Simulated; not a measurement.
# Mt in [Rn] 5f14 6d7 7s2: an all-electron calculation

Aim: the levels, the sizes of the orbitals and the parts of the energy of neutral meitnerium.

Method: Dirac Kohn-Sham, LDA (Slater exchange, Perdew-Wang correlation), spin-unpolarised, spherical densities, finite nucleus; open shells fill j = l - 1/2 first. Code: a radial shooting solver on a logarithmic mesh, Libxc functionals.

### 1 Starting point

| Property | Result |
| --- | --- |
| element | meitnerium (Z = 109) |
| charge | 0 |
| electrons | 109 |
| configuration | [Rn] 5f14 6d7 7s2 |
| nuclear rms radius | 6.0196 fm |

In the logs a row gives level, spin channel, occupation and eigenvalue; Etot, Ekin, Encl (electron-nucleus), Eh (Hartree) and Exc are energies, all in hartree; err is the last residual, it the number of iterations.

### 2 Self-consistent calculation

The run's settings:

```text
Z 109
configuration [Rn] 5f14 6d7 7s2 7p0 6f0 7d0
relativity Dirac
functional lda,pw
spin unpolarised
j_filling energy
nucleus finite rms 6.0196 fm
c 137.035999084
```

Log:

```text
1s1/2   1   2.0000       -6528.72295419
2s1/2   1   2.0000       -1308.72978588
2p1/2   1   2.0000       -1274.05325219
2p3/2   1   4.0000        -932.80565987
3s1/2   1   2.0000        -347.64914116
3p1/2   1   2.0000        -330.69259348
3p3/2   1   4.0000        -248.72672507
3d3/2   1   4.0000        -221.90232572
3d5/2   1   6.0000        -207.39768777
4s1/2   1   2.0000         -97.45244452
4p1/2   1   2.0000         -89.21938727
4p3/2   1   4.0000         -66.12594049
4d3/2   1   4.0000         -53.20501812
4d5/2   1   6.0000         -49.36527806
4f5/2   1   6.0000         -32.36166435
4f7/2   1   8.0000         -31.24501929
5s1/2   1   2.0000         -24.38489628
5p1/2   1   2.0000         -20.76000613
5p3/2   1   4.0000         -14.27318362
5d3/2   1   4.0000          -8.97371209
5d5/2   1   6.0000          -8.04191278
5f5/2   1   6.0000          -1.89585928
5f7/2   1   8.0000          -1.71491023
6s1/2   1   2.0000          -4.07582524
6p1/2   1   2.0000          -2.83461281
6p3/2   1   4.0000          -1.60181041
6d3/2   1   4.0000          -0.26796978
6d5/2   1   3.0000          -0.18725214
7s1/2   1   2.0000          -0.30203090
7p1/2   1   0.0000          -0.09695459
7p3/2   1   0.0000          -0.03109483
6f5/2   1   0.0000           0.00027128
6f7/2   1   0.0000           0.00027128
7d3/2   1   0.0000           0.00018454
7d5/2   1   0.0000           0.00018454
Etot -43929.30515628918
Ekin 60834.19850448746
Encl -119952.71747763471
Eh 15833.020498527167
Exc -643.8066816690964
err 1.773323763165774e-09
it 15
```

### 3 Radial structure

From the orbitals of this run (lengths in bohr):

| level | occupation | energy (eV) | <r> | outermost maximum (interpolated) | 90 % within | nodes |
| --- | --- | --- | --- | --- | --- | --- |
| 1s1/2 | 2 | -177656 | 0.01035 | 0.00568 | 0.0196 | 0 |
| 2s1/2 | 2 | -35612 | 0.04248 | 0.0365 | 0.0684 | 1 |
| 2p1/2 | 2 | -34669 | 0.03321 | 0.0243 | 0.0579 | 0 |
| 2p3/2 | 4 | -25383 | 0.04606 | 0.0357 | 0.0751 | 0 |
| 3s1/2 | 2 | -9460.0 | 0.1121 | 0.105 | 0.167 | 2 |
| 3p1/2 | 2 | -8998.6 | 0.1039 | 0.0955 | 0.159 | 1 |
| 3p3/2 | 4 | -6768.2 | 0.1268 | 0.118 | 0.190 | 1 |
| 3d3/2 | 4 | -6038.3 | 0.1082 | 0.0892 | 0.169 | 0 |
| 3d5/2 | 6 | -5643.6 | 0.1145 | 0.0948 | 0.177 | 0 |
| 4s1/2 | 2 | -2651.8 | 0.2408 | 0.232 | 0.346 | 3 |
| 4p1/2 | 2 | -2427.8 | 0.2364 | 0.226 | 0.344 | 2 |
| 4p3/2 | 4 | -1799.4 | 0.2788 | 0.267 | 0.402 | 2 |
| 4d3/2 | 4 | -1447.8 | 0.2705 | 0.253 | 0.399 | 1 |
| 4d5/2 | 6 | -1343.3 | 0.2819 | 0.264 | 0.415 | 1 |
| 4f5/2 | 6 | -880.61 | 0.2616 | 0.217 | 0.399 | 0 |
| 4f7/2 | 8 | -850.22 | 0.2669 | 0.221 | 0.406 | 0 |
| 5s1/2 | 2 | -663.55 | 0.4791 | 0.464 | 0.675 | 4 |
| 5p1/2 | 2 | -564.91 | 0.4880 | 0.469 | 0.693 | 3 |
| 5p3/2 | 4 | -388.39 | 0.5731 | 0.548 | 0.812 | 3 |
| 5d3/2 | 4 | -244.19 | 0.6108 | 0.569 | 0.882 | 2 |
| 5d5/2 | 6 | -218.83 | 0.6373 | 0.592 | 0.921 | 2 |
| 6s1/2 | 2 | -110.91 | 1.003 | 0.935 | 1.42 | 5 |
| 6p1/2 | 2 | -77.134 | 1.081 | 0.988 | 1.54 | 4 |
| 5f5/2 | 6 | -51.589 | 0.7684 | 0.650 | 1.17 | 1 |
| 5f7/2 | 8 | -46.665 | 0.7882 | 0.663 | 1.20 | 1 |
| 6p3/2 | 4 | -43.587 | 1.330 | 1.19 | 1.91 | 4 |
| 7s1/2 | 2 | -8.219 | 2.705 | 2.28 | 3.98 | 6 |
| 6d3/2 | 4 | -7.292 | 1.897 | 1.49 | 2.93 | 3 |
| 6d5/2 | 3 | -5.095 | 2.087 | 1.59 | 3.27 | 3 |
| 7p1/2 | 0 | -2.638 | 3.606 | 2.84 | 5.53 | 5 |
| 7p3/2 | 0 | -0.846 | 5.138 | 3.92 | 8.05 | 5 |

The radial density on a logarithmic grid:

| r (bohr) | 4πr²ρ (e/bohr) |
| --- | --- |
| 0.000646 | 38.47 |
| 0.00107 | 66.31 |
| 0.00177 | 106.4 |
| 0.00291 | 152.7 |
| 0.00481 | 188.0 |
| 0.00797 | 186.1 |
| 0.0132 | 162.7 |
| 0.0218 | 190.3 |
| 0.0361 | 216.2 |
| 0.0598 | 182.3 |
| 0.0983 | 220.4 |
| 0.163 | 151.8 |
| 0.269 | 148.0 |
| 0.446 | 68.01 |
| 0.738 | 47.64 |
| 1.22 | 17.41 |
| 2.02 | 5.486 |
| 3.32 | 1.237 |
| 5.49 | 0.07092 |

Slater integrals of the outer shells (eV):

| integral | shells | value |
| --- | --- | --- |
| F0 | 6d5/2, 6d5/2 | 11.887 |
| F2 | 6d5/2, 6d5/2 | 6.108 |
| F4 | 6d5/2, 6d5/2 | 4.011 |
| F0 | 6d5/2, 6d3/2 | 12.424 |
| F2 | 6d5/2, 6d3/2 | 6.388 |
| F4 | 6d5/2, 6d3/2 | 4.200 |
| G0 | 6d5/2, 6d3/2 | 12.272 |
| G2 | 6d5/2, 6d3/2 | 6.351 |
| G4 | 6d5/2, 6d3/2 | 4.187 |
| F0 | 6d5/2, 7s1/2 | 10.066 |

X-ray form factor f at sin θ/λ (1/Å): 0.05: 107.55, 0.15: 98.73, 0.25: 88.26, 0.4: 74.60, 0.6: 60.56, 1: 43.26, 1.5: 31.69.

### 4 What came out

| quantity | value |
| --- | --- |
| total energy | -43929.3052 hartree |
| exchange-correlation share of it | 1.47 % |
| −T/E | 1.3848 |
| highest occupied level | 6d5/2, -5.095 eV |
| most extended occupied level | 7s1/2, <r> = 2.70 bohr |
| radius at density 0.001 e/bohr³ | 4.54 bohr |
| maxima of the radial density | 5 |

What this shows: 7 principal shells are occupied and 5 maxima appear in the radial density; where shells overlap, one shows as a shoulder or not at all. Relativity lifts −T/E to 1.385. No measured value stands beside this run: past hassium the ground configuration itself is only predicted.

Cost: the run behind this needed 0.24 s on one thread (processor not recorded).
